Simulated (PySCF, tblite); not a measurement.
# AsH₃: metal-cation adducts, NMR shifts

What do calculations give for the metal-cation adducts, NMR shifts of AsH₃ (`[AsH3]`)?

Computed with tblite 0.8.0 and PySCF 2.14.0 and routines of our own; the level stands in each step. Atoms count from 0.

### 1 The system as given

4 atoms, charge 0, multiplicity 1; geometry from: start built from the parent or by distance geometry.

### 2 Relaxing the molecule with GFN2-xTB

What the job is given:

```
{"job": {"kind": "relax", "xc": "GFN2-xTB", "basis": "xTB"}, "charge": 0, "multiplicity": 1}
As     0.025000    -0.024800     0.382000
H     -0.906300    -1.161600    -0.154500
H     -0.567200     1.329000    -0.121000
H      1.469000    -0.133100    -0.152200
```

On the command line:

```bash
OMP_NUM_THREADS=1 python redox_run.py task.json out
```

One launch serves the whole session: the jobs run in the order shown.

The program printed:

```text
step      E/eV     max force
  0    -104.67084    2.653
  1    -104.83991    2.152
  2    -105.35403    1.204
  3    -105.42487    1.114
  4    -105.56657    0.778
  5    -105.58240    0.148
  6    -105.58385    0.076
  7    -105.58404    0.051
  8    -105.58428    0.045
  9    -105.58438    0.053
 10    -105.58455    0.044
 11    -105.58461    0.019
 12    -105.58462    0.003
```

Step by step:

```tsv
step	energy from step 0 (eV)	largest force (eV/Å)
0	0.0000	2.6528
1	-0.1691	2.1518
2	-0.6832	1.2043
3	-0.7540	1.1138
4	-0.8957	0.7782
5	-0.9116	0.1480
6	-0.9130	0.0764
7	-0.9132	0.0510
8	-0.9134	0.0447
9	-0.9135	0.0527
10	-0.9137	0.0435
11	-0.9138	0.0192
12	-0.9138	0.0030
```

Close pairs (by a distance rule), those that changed most:

```tsv
bond	before (Å)	after (Å)	change (Å)
As0–H1	1.564	1.496	-0.069
As0–H2	1.561	1.496	-0.065
As0–H3	1.543	1.496	-0.048
```

The end geometry stands in the next job.

### 3 Harmonic vibrations with GFN2-xTB

What the job is given:

```
{"job": {"kind": "ir", "xc": "GFN2-xTB", "basis": "xTB"}, "charge": 0, "multiplicity": 1}
As     0.010748    -0.010955     0.644578
H     -0.721271    -0.966331    -0.243758
H     -0.477284     1.120899    -0.203284
H      1.208274    -0.134067    -0.243244
```

The program printed:

```text
mode    cm-1     km/mol
  1    1002.2    245.56
  2    1031.2     96.62
  3    1031.3     96.65
  4    1966.1    868.85
  5    1966.9    868.98
  6    1977.5    337.55
ZPE 53.683  H(298)-E 63.872  G(298)-E -2.404 kJ/mol  S 222.29 J/(mol K)
```

Which atoms move in the most intense modes:

```tsv
cm⁻¹	km/mol	atoms
1002	245.6	H2 33 %, H3 32 %, H1 32 %
1031	96.6	H2 49 %, H1 26 %, H3 25 %
1031	96.7	H3 42 %, H1 41 %, H2 17 %
1966	868.9	H2 67 %, H1 27 %
1967	869.0	H3 56 %, H1 38 %
1978	337.6	H3 38 %, H1 33 %, H2 28 %
```

### 4 Geometry optimisation at PBE0-D3(BJ)/def2-SVP

What the job is given:

```
{"job": {"xc": "PBE0", "basis": "def2-SVP", "d3": "d3bj", "grid": 1, "kind": "geom"}, "charge": 0, "multiplicity": 1}
As     0.010748    -0.010955     0.644578
H     -0.721271    -0.966331    -0.243758
H     -0.477284     1.120899    -0.203284
H      1.208274    -0.134067    -0.243244
```

The program printed:

```text
step   0  E = -2237.10714749  max force = 0.011691
step   1  E = -2237.10851442  max force = 0.007150
step   2  E = -2237.10864384  max force = 0.000734
step   3  E = -2237.10864532  max force = 0.000015
optimisation converged
```

Run time: 2.2 s. Hardware: 1 thread of Arm Neoverse V1, shared host.

Along the way:

```tsv
step	energy from step 0 (eV)	largest force component (eV/Å)
0	0.0000	0.6012
1	-0.0372	0.3677
2	-0.0407	0.0377
3	-0.0408	0.0008
```

Close pairs (by a distance rule), those that changed most:

```tsv
bond	before (Å)	after (Å)	change (Å)
As0–H3	1.496	1.525	+0.029
As0–H1	1.496	1.525	+0.029
As0–H2	1.496	1.525	+0.029
```

The end geometry stands in the next job.

```tsv
at the end point	value
point group (found at 0.08 Å tolerance)	C3v
rotational constants (GHz, main isotopes)	111.8, 111.8, 104.1
dipole moment (D)	0.50
```

### 5 Harmonic vibrations (AsH₃): PBE0-D3(BJ)/def2-SVP

What the job is given:

```
{"job": {"xc": "PBE0", "basis": "def2-SVP", "d3": "d3bj", "grid": 2, "kind": "hessian"}, "charge": 0, "multiplicity": 1}
As     0.010172    -0.009964     0.625351
H     -0.755597    -1.007525    -0.237281
H     -0.495331     1.170725    -0.196973
H      1.261454    -0.143613    -0.236158
```

The program printed:

```text
coarse grid: 14752 points
cycle   1  E = -2237.1053589843  dE = -9.098e-01  |g| = 1.423e-01  |ddm| = 1.614e+00
cycle   2  E = -2237.1075734930  dE = -2.215e-03  |g| = 8.629e-02  |ddm| = 2.649e-01
cycle   3  E = -2237.1086410921  dE = -1.068e-03  |g| = 3.176e-03  |ddm| = 7.203e-02
cycle   4  E = -2237.1086447615  dE = -3.669e-06  |g| = 1.293e-03  |ddm| = 6.570e-03
final grid: 29192 points
cycle   5  E = -2237.1086519394  dE = -3.758e-07  |g| = 8.890e-04  |ddm| = 2.791e-03
cycle   6  E = -2237.1086520441  dE = -1.047e-07  |g| = 7.096e-04  |ddm| = 1.511e-03
cycle   7  E = -2237.1086521186  dE = -7.450e-08  |g| = 5.906e-05  |ddm| = 5.264e-04
cycle   8  E = -2237.1086521194  dE = -8.281e-10  |g| = 7.595e-06  |ddm| = 6.003e-05
cycle   9  E = -2237.1086521194  dE = -1.000e-11  |g| = 9.597e-07  |ddm| = 1.486e-05
converged SCF energy = -2237.1086521194

mode    cm-1
  1     934.0
  2    1021.9
  3    1021.9
  4    2217.4
  5    2235.4
  6    2235.6
ZPE 57.817  H(298)-E 68.037  G(298)-E 1.575 kJ/mol  S 222.91 J/(mol K)
```

Wall time 6.8 s (1 thread of Arm Neoverse V1, shared host); peak memory 0.56 GiB.

Zero-point energy 57.82 kJ/mol (xTB gave 53.68).

### 6 Single point (AsH3): wB97X-D3(BJ)/def2-TZVP

Geometry: PBE0-D3(BJ)/def2-SVP.

What the job is given:

```
{"job": {"kind": "sp", "xc": "wB97X", "basis": "def2-TZVP", "d3": "d3bj", "grid": 2}, "charge": 0, "multiplicity": 1}
As     0.010172    -0.009964     0.625351
H     -0.755597    -1.007525    -0.237281
H     -0.495331     1.170725    -0.196973
H      1.261454    -0.143613    -0.236158
```

The program printed:

```text
coarse grid: 14752 points
cycle   1  E = -2237.5954783311  dE = -9.702e-01  |g| = 3.602e-01  |ddm| = 1.374e+00
cycle   2  E = -2237.6025502822  dE = -7.072e-03  |g| = 2.899e-01  |ddm| = 2.521e-01
cycle   3  E = -2237.6078274311  dE = -5.277e-03  |g| = 1.848e-02  |ddm| = 1.141e-01
cycle   4  E = -2237.6079579263  dE = -1.305e-04  |g| = 5.522e-03  |ddm| = 2.468e-02
cycle   5  E = -2237.6079756055  dE = -1.768e-05  |g| = 9.806e-04  |ddm| = 9.396e-03
cycle   6  E = -2237.6079765014  dE = -8.959e-07  |g| = 1.585e-04  |ddm| = 3.640e-03
final grid: 29192 points
cycle   7  E = -2237.6079900349  dE = -1.884e-08  |g| = 9.444e-05  |ddm| = 5.519e-04
cycle   8  E = -2237.6079900376  dE = -2.686e-09  |g| = 7.761e-05  |ddm| = 2.274e-04
converged SCF energy = -2237.6079900376
```

It took 0.7 s on 1 thread of Arm Neoverse V1, shared host.

### 7 Relaxing the molecule with GFN2-xTB

This step treats AgAsH3+, `[AsH3].[Ag+]`.

What the job is given:

```
{"job": {"kind": "relax", "xc": "GFN2-xTB", "basis": "xTB"}, "charge": 1, "multiplicity": 1}
As     0.026400    -0.016100     0.620100
H     -0.766300    -0.998900    -0.260300
H     -0.477900     1.163100    -0.193800
H      1.259000    -0.129000    -0.256800
Ag     0.119100    -0.302200     3.391400
```

The program printed:

```text
step      E/eV     max force
  0    -199.79853    0.829
  1    -199.82805    0.727
  2    -199.87502    0.690
  3    -199.88910    0.654
  4    -199.99262    0.135
  5    -199.99332    0.083
  6    -199.99389    0.114
  7    -199.99473    0.120
  8    -199.99532    0.062
  9    -199.99546    0.031
 10    -199.99552    0.023
 11    -199.99559    0.036
 12    -199.99572    0.058
 13    -199.99593    0.072
 14    -199.99615    0.060
 15    -199.99626    0.028
 16    -199.99629    0.011
 17    -199.99629    0.009
```

The steps of the relaxation:

```tsv
step	energy from step 0 (eV)	largest force (eV/Å)
0	0.0000	0.8293
1	-0.0295	0.7269
2	-0.0765	0.6901
3	-0.0906	0.6540
4	-0.1941	0.1349
5	-0.1948	0.0832
6	-0.1954	0.1140
7	-0.1962	0.1197
8	-0.1968	0.0625
9	-0.1969	0.0310
10	-0.1970	0.0235
11	-0.1971	0.0364
12	-0.1972	0.0578
13	-0.1974	0.0717
14	-0.1976	0.0602
15	-0.1977	0.0279
16	-0.1978	0.0114
17	-0.1978	0.0095
```

Close pairs (by a distance rule), those that changed most:

```tsv
bond	before (Å)	after (Å)	change (Å)
As0–Ag4	2.788	2.514	-0.273
As0–H1	1.539	1.483	-0.057
As0–H2	1.519	1.482	-0.037
As0–H3	1.517	1.483	-0.034
```

The final coordinates are the input of the step that follows.

### 8 Vibrational analysis with GFN2-xTB

What the job is given:

```
{"job": {"kind": "ir", "xc": "GFN2-xTB", "basis": "xTB"}, "charge": 1, "multiplicity": 1}
As     0.030588    -0.053345     0.612116
H     -0.759211    -1.012145    -0.197105
H     -0.485253     1.171642    -0.044070
H      1.274837    -0.148273    -0.188591
Ag     0.099284    -0.240918     3.118245
```

The program printed:

```text
mode    cm-1     km/mol
  1     164.7      0.01
  2     297.1      4.29
  3     300.0      4.21
  4     858.5    328.93
  5     956.2     64.12
  6     958.2     64.21
  7    2036.5    256.83
  8    2037.6    255.83
  9    2053.9     46.54
ZPE 57.796  H(298)-E 71.948  G(298)-E -14.880 kJ/mol  S 291.22 J/(mol K)
```

Which atoms move in the most intense modes:

```tsv
cm⁻¹	km/mol	atoms
297	4.3	H2 47 %, H3 27 %, H1 21 %
300	4.2	H1 42 %, H3 36 %, H2 16 %
858	328.9	H1 33 %, H3 33 %, H2 32 %
956	64.1	H1 45 %, H3 36 %, H2 18 %
958	64.2	H2 48 %, H3 30 %, H1 21 %
2036	256.8	H3 65 %, H1 29 %
2038	255.8	H2 54 %, H1 39 %
2054	46.5	H2 40 %, H1 30 %, H3 29 %
```

### 9 Optimising the geometry at PBE0-D3(BJ)/def2-SVP

This step treats AgAsH₃+, `[AsH3].[Ag+]`.

What the job is given:

```
{"job": {"xc": "PBE0", "basis": "def2-SVP", "d3": "d3bj", "grid": 1, "kind": "geom"}, "charge": 1, "multiplicity": 1}
As     0.030588    -0.053345     0.612116
H     -0.759211    -1.012145    -0.197105
H     -0.485253     1.171642    -0.044070
H      1.274837    -0.148273    -0.188591
Ag     0.099284    -0.240918     3.118245
```

The program printed:

```text
step   0  E = -2383.82743059  max force = 0.011537
step   1  E = -2383.83007545  max force = 0.003127
step   2  E = -2383.83016447  max force = 0.000406
step   3  E = -2383.83016466  max force = 0.000084
optimisation converged
```

Run time: 9.5 s. Hardware: 1 thread of Arm Neoverse V1, shared host.

Step by step:

```tsv
step	energy from step 0 (eV)	largest force component (eV/Å)
0	0.0000	0.5933
1	-0.0720	0.1608
2	-0.0744	0.0209
3	-0.0744	0.0043
```

Close pairs (by a distance rule), those that changed most:

```tsv
bond	before (Å)	after (Å)	change (Å)
As0–H1	1.483	1.502	+0.019
As0–H3	1.483	1.502	+0.019
As0–H2	1.482	1.501	+0.019
As0–Ag4	2.514	2.501	-0.013
```

The next job starts from the end point, and lists it.

```tsv
at the end point	value
point group (found at 0.08 Å tolerance)	C3v
rotational constants (GHz, main isotopes)	92.240, 1.732, 1.732
```

### 10 Harmonic vibrations (AgAsH3+): PBE0-D3(BJ)/def2-SVP

What the job is given:

```
{"job": {"xc": "PBE0", "basis": "def2-SVP", "d3": "d3bj", "grid": 2, "kind": "hessian"}, "charge": 1, "multiplicity": 1}
As     0.029371    -0.049287     0.558851
H     -0.792792    -1.079848    -0.160200
H     -0.504626     1.230120    -0.017522
H      1.354094    -0.172936    -0.137714
Ag     0.071526    -0.208472     3.054498
```

The program printed:

```text
coarse grid: 22960 points
cycle   1  E = -2382.8408520088  dE = -1.198e+01  |g| = 1.704e+00  |ddm| = 4.378e+00
cycle   2  E = -2356.3711876890  dE =  2.647e+01  |g| = 6.168e+00  |ddm| = 1.509e+01
cycle   3  E = -2383.7237900835  dE = -2.735e+01  |g| = 5.085e-01  |ddm| = 1.461e+01
cycle   4  E = -2383.8148703522  dE = -9.108e-02  |g| = 2.558e-01  |ddm| = 1.397e+00
cycle   5  E = -2383.8290728833  dE = -1.420e-02  |g| = 6.510e-02  |ddm| = 2.829e-01
cycle   6  E = -2383.8301115846  dE = -1.039e-03  |g| = 1.736e-02  |ddm| = 7.109e-02
cycle   7  E = -2383.8301617453  dE = -5.016e-05  |g| = 3.974e-03  |ddm| = 2.149e-02
cycle   8  E = -2383.8301645540  dE = -2.809e-06  |g| = 6.282e-04  |ddm| = 4.135e-03
final grid: 43632 points
cycle   9  E = -2383.8301620847  dE = -3.518e-08  |g| = 6.414e-04  |ddm| = 1.704e-03
cycle  10  E = -2383.8301620660  dE =  1.872e-08  |g| = 7.176e-04  |ddm| = 1.264e-03
cycle  11  E = -2383.8301621655  dE = -9.954e-08  |g| = 4.233e-05  |ddm| = 6.879e-04
cycle  12  E = -2383.8301621659  dE = -3.483e-10  |g| = 1.022e-05  |ddm| = 5.204e-05
cycle  13  E = -2383.8301621659  dE = -3.729e-11  |g| = 2.175e-06  |ddm| = 1.335e-05
converged SCF energy = -2383.8301621659

mode    cm-1
  1     192.9
  2     376.7
  3     376.9
  4     872.2
  5    1001.8
  6    1002.2
  7    2331.9
  8    2355.6
  9    2356.9
ZPE 65.000  H(298)-E 78.514  G(298)-E -7.074 kJ/mol  S 287.07 J/(mol K)
```

Run time: 38 s. Hardware: 1 thread of Arm Neoverse V1, shared host; peak memory 0.87 GiB.

Zero-point energy 65.00 kJ/mol (xTB gave 57.80).

### 11 Single point (AgAsH₃+): wB97X-D3(BJ)/def2-TZVP

Geometry: PBE0-D3(BJ)/def2-SVP.

What the job is given:

```
{"job": {"kind": "sp", "xc": "wB97X", "basis": "def2-TZVP", "d3": "d3bj", "grid": 2}, "charge": 1, "multiplicity": 1}
As     0.029371    -0.049287     0.558851
H     -0.792792    -1.079848    -0.160200
H     -0.504626     1.230120    -0.017522
H      1.354094    -0.172936    -0.137714
Ag     0.071526    -0.208472     3.054498
```

The program printed:

```text
coarse grid: 22960 points
cycle   1  E = -2383.0477270855  dE = -1.014e+01  |g| = 2.954e+00  |ddm| = 5.414e+00
cycle   2  E = -2358.3992544165  dE =  2.465e+01  |g| = 7.567e+00  |ddm| = 1.166e+01
cycle   3  E = -2383.8993603313  dE = -2.550e+01  |g| = 1.225e+00  |ddm| = 1.144e+01
cycle   4  E = -2384.3917224322  dE = -4.924e-01  |g| = 3.662e-01  |ddm| = 2.710e+00
cycle   5  E = -2384.4177966115  dE = -2.607e-02  |g| = 1.446e-01  |ddm| = 4.340e-01
cycle   6  E = -2384.4226223245  dE = -4.826e-03  |g| = 5.050e-02  |ddm| = 1.085e-01
cycle   7  E = -2384.4235813343  dE = -9.590e-04  |g| = 1.788e-02  |ddm| = 6.835e-02
cycle   8  E = -2384.4237794684  dE = -1.981e-04  |g| = 5.849e-03  |ddm| = 3.682e-02
cycle   9  E = -2384.4238030133  dE = -2.354e-05  |g| = 1.484e-03  |ddm| = 1.308e-02
cycle  10  E = -2384.4238067598  dE = -3.747e-06  |g| = 5.036e-04  |ddm| = 6.025e-03
final grid: 43632 points
cycle  11  E = -2384.4238150773  dE = -2.947e-07  |g| = 3.824e-04  |ddm| = 1.300e-03
cycle  12  E = -2384.4238151568  dE = -7.947e-08  |g| = 3.273e-04  |ddm| = 7.672e-04
cycle  13  E = -2384.4238151823  dE = -2.555e-08  |g| = 1.047e-04  |ddm| = 2.472e-04
cycle  14  E = -2384.4238152006  dE = -1.826e-08  |g| = 2.079e-05  |ddm| = 5.553e-04
cycle  15  E = -2384.4238152007  dE = -1.014e-10  |g| = 7.609e-06  |ddm| = 2.812e-05
converged SCF energy = -2384.4238152007
```

Wall time 3.6 s (1 thread of Arm Neoverse V1, shared host).

### 12 Relaxing the molecule with GFN2-xTB

This step treats AlAsH3+, `[AsH3].[Al+]`.

What the job is given:

```
{"job": {"kind": "relax", "xc": "GFN2-xTB", "basis": "xTB"}, "charge": 1, "multiplicity": 1}
As     0.026400    -0.016100     0.620100
H     -0.766300    -0.998900    -0.260300
H     -0.477900     1.163100    -0.193800
H      1.259000    -0.129000    -0.256800
Al     0.108900    -0.276000     3.140900
```

The program printed:

```text
step      E/eV     max force
  0    -120.73049    1.561
  1    -120.77118    1.003
  2    -120.80021    0.253
  3    -120.80239    0.234
  4    -120.81132    0.104
  5    -120.81194    0.079
  6    -120.81242    0.072
  7    -120.81293    0.076
  8    -120.81369    0.099
  9    -120.81461    0.110
 10    -120.81546    0.093
 11    -120.81611    0.092
 12    -120.81689    0.120
 13    -120.81863    0.260
 14    -120.82394    0.607
 15    -120.83119    1.284
 16    -120.85103    1.299
 17    -120.93097    1.486
 18    -120.99067    1.130
 19    -121.02727    0.454
 20    -121.08242    0.354
 21    -121.10598    0.323
 22    -121.11301    0.252
 23    -121.11774    0.159
 24    -121.11903    0.119
 25    -121.12019    0.105
 26    -121.12139    0.133
 27    -121.12314    0.134
 28    -121.12436    0.100
 29    -121.12482    0.045
 30    -121.12494    0.041
 31    -121.12507    0.055
 32    -121.12538    0.075
 33    -121.12595    0.088
 34    -121.12670    0.077
 35    -121.12715    0.047
 36    -121.12729    0.020
 37    -121.12731    0.015
 38    -121.12733    0.015
 39    -121.12735    0.015
 40    -121.12737    0.016
 41    -121.12739    0.013
 42    -121.12740    0.007
```

Step by step: (not every step is listed)

```tsv
step	energy from step 0 (eV)	largest force (eV/Å)
0	0.0000	1.5612
1	-0.0407	1.0030
2	-0.0697	0.2531
3	-0.0719	0.2337
4	-0.0808	0.1038
5	-0.0815	0.0791
6	-0.0819	0.0724
7	-0.0824	0.0761
8	-0.0832	0.0995
10	-0.0850	0.0933
12	-0.0864	0.1205
14	-0.0934	0.6068
16	-0.1205	1.2987
18	-0.2602	1.1302
20	-0.3519	0.3541
22	-0.3825	0.2517
24	-0.3885	0.1186
26	-0.3909	0.1333
28	-0.3939	0.0995
30	-0.3944	0.0405
32	-0.3949	0.0750
34	-0.3962	0.0766
36	-0.3968	0.0195
37	-0.3968	0.0148
38	-0.3968	0.0147
39	-0.3969	0.0151
40	-0.3969	0.0159
41	-0.3969	0.0135
42	-0.3969	0.0073
```

Distances of close pairs at the start and the end, largest changes first:

```tsv
bond	before (Å)	after (Å)	change (Å)
As0–H1	1.539	1.520	-0.019
As0–H2	1.519	1.508	-0.011
As0–Al4	2.536	2.531	-0.004
As0–H3	1.517	1.520	+0.003
```

The next job starts from the end point, and lists it.

[end of part 1 of 3]
